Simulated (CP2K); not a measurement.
# C2H6AlF (SMILES [CH3][Al]([CH3])[F]) at PM3

What is the vertical singlet–triplet gap of C2H6AlF at PM3? 

The results are computed with CP2K 2026.2.

6 further runs of the same task are left out: 1 that didn't finish, 5 set aside as unsound or not needed.

**1. Starting point**

The species is C2H6AlF (10 atoms), meant as a singlet with charge 0. As SMILES, `[CH3][Al]([CH3])[F]`. The coordinates come from a PBE0-D4/def2-TZVP relaxation.

Bond lengths: C1–Al2 1.943 Å, Al2–C3 1.942 Å, Al2–F4 1.659 Å, C1–H5 1.092 Å, C1–H6 1.095 Å, C1–H7 1.095 Å, C3–H8 1.095 Å, C3–H9 1.093 Å, C3–H10 1.095 Å. Some angles: C1–Al2–C3 126.3°, C1–Al2–F4 117.4°, C3–Al2–F4 116.3°, Al2–C1–H5 112.4°, Al2–C1–H6 110.9°, Al2–C1–H7 111.1°, Al2–C3–H8 110.9°, Al2–C3–H9 112.6°, Al2–C3–H10 110.9°, H5–C1–H6 107.9°.

**2. The energy at PM3**

mol.inp

```
&FORCE_EVAL
  METHOD Quickstep
  &DFT
    ! Quickstep
    &QS
      METHOD PM3
      EPS_DEFAULT 1.0E-10
      &SE
        &COULOMB
          CUTOFF [angstrom] 50
          RC_RANGE [angstrom] 0
        &END COULOMB
        &EXCHANGE
          CUTOFF [angstrom] 50
          RC_RANGE [angstrom] 0
        &END EXCHANGE
      &END SE
    &END QS
    &POISSON
      PERIODIC NONE
      POISSON_SOLVER ANALYTIC
    &END POISSON
    &SCF
      SCF_GUESS ATOMIC
      EPS_SCF 1.0E-06
      MAX_SCF 150
      ADDED_MOS 8
      &DIAGONALIZATION
        ALGORITHM STANDARD
      &END DIAGONALIZATION
      &MIXING
        METHOD DIRECT_P_MIXING
        ALPHA 0.4
      &END MIXING
    &END SCF
    &PRINT
      &MOMENTS
        PERIODIC F
        REFERENCE COM
        MAX_MOMENT 1
      &END MOMENTS
      &MO ON
        ENERGIES T
        OCCUPATION_NUMBERS T
        NDIGITS 6
        &EACH
          QS_SCF 0
        &END EACH
        ADD_LAST NUMERIC
      &END MO
      &HIRSHFELD OFF
      &END HIRSHFELD
    &END PRINT
  &END DFT
  &SUBSYS
    &CELL
      ABC 12.8 13.7 13.6
      PERIODIC NONE
    &END CELL
    &COORD
      SCALED T
      C    0.44014844   0.59577007   0.43465809
      Al   0.46187500   0.46015693   0.47099632
      C    0.54650781   0.41287226   0.57956250
      F    0.40260156   0.37582847   0.40356985
      H    0.39189062   0.60339781   0.36889338
      H    0.40207812   0.63597445   0.49434191
      H    0.51466406   0.63260949   0.42103309
      H    0.49921875   0.37027372   0.63110662
      H    0.58362500   0.47194526   0.62072426
      H    0.60810937   0.36402555   0.55318015
    &END COORD
  &END SUBSYS
&END FORCE_EVAL
&GLOBAL
  PROJECT mol
  RUN_TYPE ENERGY
  PRINT_LEVEL MEDIUM
&END GLOBAL
```

Run with:

```
$ OMP_NUM_THREADS=1 cp2k.psmp -i mol.inp -o mol.out
```

Output:

```text
CP2K| version string:                                       CP2K version 2026.2
[...]
 GLOBAL| Method name                                                        CP2K
[...]
 GLOBAL| Run type                                                         ENERGY
[...]
                             - Atoms:                                         10
[...]
                             - Spherical basis functions:                     22
[...]
 Number of electrons:                                                         24
[...]
     1 P_Mix/Diag. 0.40E+00    0.0     0.72933711       -24.9704288931 -2.50E+01
[...]
    17 DIIS/Diag.  0.19E-06    0.0     0.00000048       -30.2131565874 -8.58E-12
  *** SCF run converged in    17 steps ***
  Core-core repulsion energy [eV]:                           1201.88045730342310
  Core Hamiltonian energy [eV]:                             -1336.82715206364651
  Two-electron integral energy [eV]:                        -1374.39021331382810
  Electronic energy [eV]:                                   -2024.02225872056056
  Total energy [eV]:                                         -822.14180141713746
  Atomic reference energy [eV]:                               817.92497289017570
  Heat of formation [kcal/mol]:                               -97.24238364941456
[...]
 SE_DIPOLE| Moment [Debye]         -0.64896836      -0.95008790      -0.79582680
 SE_DIPOLE| Derivative [a.u.]       0.00000000       0.00000000       0.00000000
 ENERGY| Total FORCE_EVAL ( QS ) energy [hartree]            -30.213156587368896
[...]
```

It took 1.1 s on 1 thread of Intel Xeon at 2.70GHz, shared host; peak memory 0.19 GiB.

**3. The triplet**

molecule.inp

```
&global
   project molecule
   run_type ENERGY
   print_level MEDIUM
&end global

&force_eval
   method QUICKSTEP
   &dft
      charge 0
      multiplicity 3
      spin_polarized T
      &qs
         method PM3
         eps_default 1.0E-10
         &se
            &coulomb
               cutoff [angstrom] 50
               rc_range [angstrom] 0
            &end coulomb
            &exchange
               cutoff [angstrom] 50
               rc_range [angstrom] 0
            &end exchange
         &end se
      &end qs
      &poisson
         periodic NONE
         poisson_solver ANALYTIC
      &end poisson
      # SCF settings
      &scf
         scf_guess ATOMIC
         eps_scf 1.0E-06
         max_scf 150
         added_mos 8
         &diagonalization
            algorithm STANDARD
         &end diagonalization
         &mixing
            method DIRECT_P_MIXING
            alpha 0.4
         &end mixing
      &end scf
      &print
         &moments
            periodic F
            reference COM
            max_moment 1
         &end moments
         &mo ON
            energies T
            occupation_numbers T
            ndigits 6
            &each
               qs_scf 0
            &end each
            add_last NUMERIC
         &end mo
         &hirshfeld OFF
         &end hirshfeld
      &end print
   &end dft
   # structure
   &subsys
      # box in angstrom
      &cell
         abc [angstrom] 12.8 13.7 13.6
         periodic NONE
      &end cell
      &coord
         SCALED T
         C    0.44014844   0.59577007   0.43465809
         Al   0.46187500   0.46015693   0.47099632
         C    0.54650781   0.41287226   0.57956250
         F    0.40260156   0.37582847   0.40356985
         H    0.39189062   0.60339781   0.36889338
         H    0.40207812   0.63597445   0.49434191
         H    0.51466406   0.63260949   0.42103309
         H    0.49921875   0.37027372   0.63110662
         H    0.58362500   0.47194526   0.62072426
         H    0.60810937   0.36402555   0.55318015
      &end coord
   &end subsys
&end force_eval
```

Run with:

```
$ OMP_NUM_THREADS=1 cp2k.psmp -i molecule.inp > molecule.out 2>&1
```

Output:

```text
CP2K| version string:                                       CP2K version 2026.2
[...]
 GLOBAL| Method name                                                        CP2K
[...]
 GLOBAL| Run type                                                         ENERGY
[...]
                             - Atoms:                                         10
[...]
                             - Spherical basis functions:                     22
[...]
 Number of electrons:                                                         13
[...]
     1 P_Mix/Diag. 0.40E+00    0.0     0.38140556       -24.9704288931 -2.50E+01
[...]
    52 DIIS/Diag.  0.11E-05    0.0     0.00000093       -30.1108987012 -1.53E-11
  *** SCF run converged in    52 steps ***
  Core-core repulsion energy [eV]:                           1201.88045730342310
  Core Hamiltonian energy [eV]:                             -1329.71631707592451
  Two-electron integral energy [eV]:                        -1383.04672610078910
  Electronic energy [eV]:                                   -2021.23968012631894
  Total energy [eV]:                                         -819.35922282289596
  Atomic reference energy [eV]:                               817.92497289017570
  Heat of formation [kcal/mol]:                               -33.07459179688817
[...]
 SE_DIPOLE| Moment [Debye]         -1.36723332      -2.07526891      -1.66678366
 SE_DIPOLE| Derivative [a.u.]       0.00000000       0.00000000       0.00000000
 ENERGY| Total FORCE_EVAL ( QS ) energy [hartree]            -30.110898701150770
[...]
```

It took 1.1 s on 1 thread of Intel Xeon at 2.70GHz, shared host; peak memory 0.19 GiB.

**4. Results**

At PM3:

| quantity | value |
| --- | --- |
| singlet: total energy | -30.21316 Eh |
| singlet: dipole moment | 1.40 D |
| singlet: HOMO energy | -10.39 eV |
| singlet: LUMO energy | -1.63 eV |
| singlet: HOMO–LUMO gap | 8.76 eV |
| singlet: heat of formation | -97.2 kcal/mol |
| triplet: total energy | -30.11090 Eh |
| triplet: dipole moment | 2.99 D |
| triplet: HOMO energy (highest over α and β) | -8.09 eV |
| triplet: LUMO energy (lowest over α and β) | -4.96 eV |
| triplet: heat of formation | -33.1 kcal/mol |
| vertical energy of the triplet above the singlet | 2.783 eV |

What this shows: At this shape the triplet lies 2.78 eV (64 kcal/mol) above the singlet.
